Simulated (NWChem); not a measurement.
System: C$_{3}$H$_{5}$N$_{2}$ cation; SMILES c1c[nH+]c[nH]1

The following NWChem deck was run.

```
start job
memory heap 200 mb stack 900 mb global 1100 mb
charge 1
geometry units angstroms noautosym nocenter noautoz
  C     -0.681970     0.000000    -0.974087
  C      0.681970     0.000000    -0.974087
  N      1.069995     0.000000     0.343780
  C      0.000000     0.000000     1.133485
  N     -1.069995     0.000000     0.343780
  H     -1.393548     0.000000    -1.796260
  H      1.393548     0.000000    -1.796260
  H      2.031643     0.000000     0.677260
  H      0.000000     0.000000     2.222287
  H     -2.031643     0.000000     0.677260
end
basis spherical
  * library def2-svp
end
dft
  xc xpbe96 cpbe96
  iterations 150
end
cosmo
  dielec 11.7
end
task dft energy
```

Geometry: optimised at PBE0/def2-SVP.

Level: PBE/def2-SVP with COSMO at NWChem's default radii, gas-phase geometry; the question gives the dielectric constant. Reactions with the solvent are ignored.

Problem. What results follow from this input? (PBE/def2-SVP, COSMO on the gas-phase geometry.) Quantities: electrostatic solvation energy (kcal/mol).

Solution. 
```yaml
electrostatic solvation energy (kcal/mol): -56.9
```
